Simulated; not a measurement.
# TaRu: what a guessed cell relaxes into

The task: take a trial cell of TaRu to zero force and stress.

Method: DFT PBE, scalar-relativistic, plane waves, PAW.

### 1 The system as given

It takes space group P-6m2 (No. 187, hexagonal). The conventional cell has a = 3.690 Å, b = 3.690 Å, c = 5.065 Å, α = 90.00°, β = 90.00°, γ = 120.00°. Ta (site symmetry 3m) is surrounded by 1 Ru at 1.64 Å and 1 Ta at 1.79 Å. Ru (site symmetry -6m2) is surrounded by 3 Ru at 2.13 Å. Ru (site symmetry -6m2) is surrounded by 2 Ta at 1.64 Å.

As a file:

```cif
data_structure
_symmetry_space_group_name_H-M 'P 1'
_symmetry_Int_Tables_number 1
_cell_length_a 3.6896
_cell_length_b 3.6896
_cell_length_c 5.0651
_cell_angle_alpha 90.000
_cell_angle_beta 90.000
_cell_angle_gamma 120.000
_cell_volume 59.71
loop_
_atom_site_label
_atom_site_type_symbol
_atom_site_fract_x
_atom_site_fract_y
_atom_site_fract_z
_atom_site_occupancy
Ta1 Ta 0.33333 0.66667 0.32287 1
Ta2 Ta 0.33333 0.66667 0.67713 1
Ru1 Ru 0.66667 0.33333 0.00000 1
Ru2 Ru 0.33333 0.66667 0.00000 1
```

The cell is invented: random cell by space group and Wyckoff sites (P-6m2, No. 187). The dimensions are guesses.

### 2 A first look at the guess

input.yaml

```yaml
crystal:
  lattice:
    - [3.68960227, 0.0, 0.0]
    - [-1.84480113, 3.19528929, 0.0]
    - [0.0, 0.0, 5.06507096]
  atoms:
    - { symbol: Ta, position: [0.33333333, 0.66666667, 0.32286754] }
    - { symbol: Ta, position: [0.33333333, 0.66666667, 0.67713246] }
    - { symbol: Ru, position: [0.66666667, 0.33333333, 0.0] }
    - { symbol: Ru, position: [0.33333333, 0.66666667, 0.0] }
basis:
  ecutwfc: 420
kpoints:
  mp_grid: { grid: [6, 6, 4] }
hamiltonian:
  xc: pbe
scf:
  occupations: { method: gaussian, width: 0.1 }
  lower_state_search: "off"
output:
  forces: true
  stress: true
  eigenvalues: true
```

Run with:

```console
$ dft run input.yaml --threads 1 --pin off --max-ram 2560MiB --backend cpu --events-out ev --progress --plain --runs-dir out
```

Output, cut to the lines that bear on the results:

```text
Warning: RAYON_NUM_THREADS=1 ignored (pool sized by the plan → 1); use --threads N
[...]
Pseudopotentials: kind: paw
Pseudopotential: Ta, paw, valence charge 13, recommended cutoff 420 eV (normal), Ta.paw
Pseudopotential: Ru, paw, valence charge 16, recommended cutoff 420 eV (normal), Ru.paw
Functional definition: PBE
[...]
Crystal: 4 atoms, lattice volume = 59.714 Å³
Basis set: ecut = 420 eV, 1181 PW (Γ), exchange–correlation on 50×50×72 points (8 copies of the dense FFT grid, shifted against one another)
Bands: 35, of which v1, the nominal top of the filled ones, is band 29 counted from 1 (28 counted from 0)
Symmetry: 12 space group operations
Space group: P-6m2 (ITA 187), of the structure as read, at distance tolerance 3.9e-5 Å
[...]
SCF converged after 8 iterations
Free energy (F): -31575.019164 eV
[...]
E sigma→0 (E₀):  -31575.016176 eV
Entropy (-TS):   -0.005977 eV (-1.494 meV/atom)
Fermi energy:    22.397874 eV
[...]
--- Forces (eV/Å), atoms counted from 1 ---
  atom   1  Ta     0.00000000    -0.00000000    26.92263471
  atom   2  Ta    -0.00000000     0.00000000   -26.92263471
  atom   3  Ru     0.00000000    -0.00000000    -0.00000000
  atom   4  Ru     0.00000000    -0.00000000    -0.00000000
[...]
--- Stress (GPa, compression-positive) ---
       86.381478       0.000000       0.000000
       -0.000000      86.381478      -0.000000
        0.000000      -0.000000     804.129484
  P = ⅓ Tr σ = 325.6308 GPa (3256.308 kbar)
--- Band table (eV; the first three rows and the last of 21) ---
[...]
```

It took 3.5 s on 1 thread of Intel Xeon at 2.70GHz, shared host; peak memory 0.34 GiB.

Read-out: pressure 325.6 GPa, largest force 26.92 eV/Å, gap on this mesh none (metal). A guess like this is first relaxed loosely on the coarse mesh.

(Continued in part 2 of 3.)
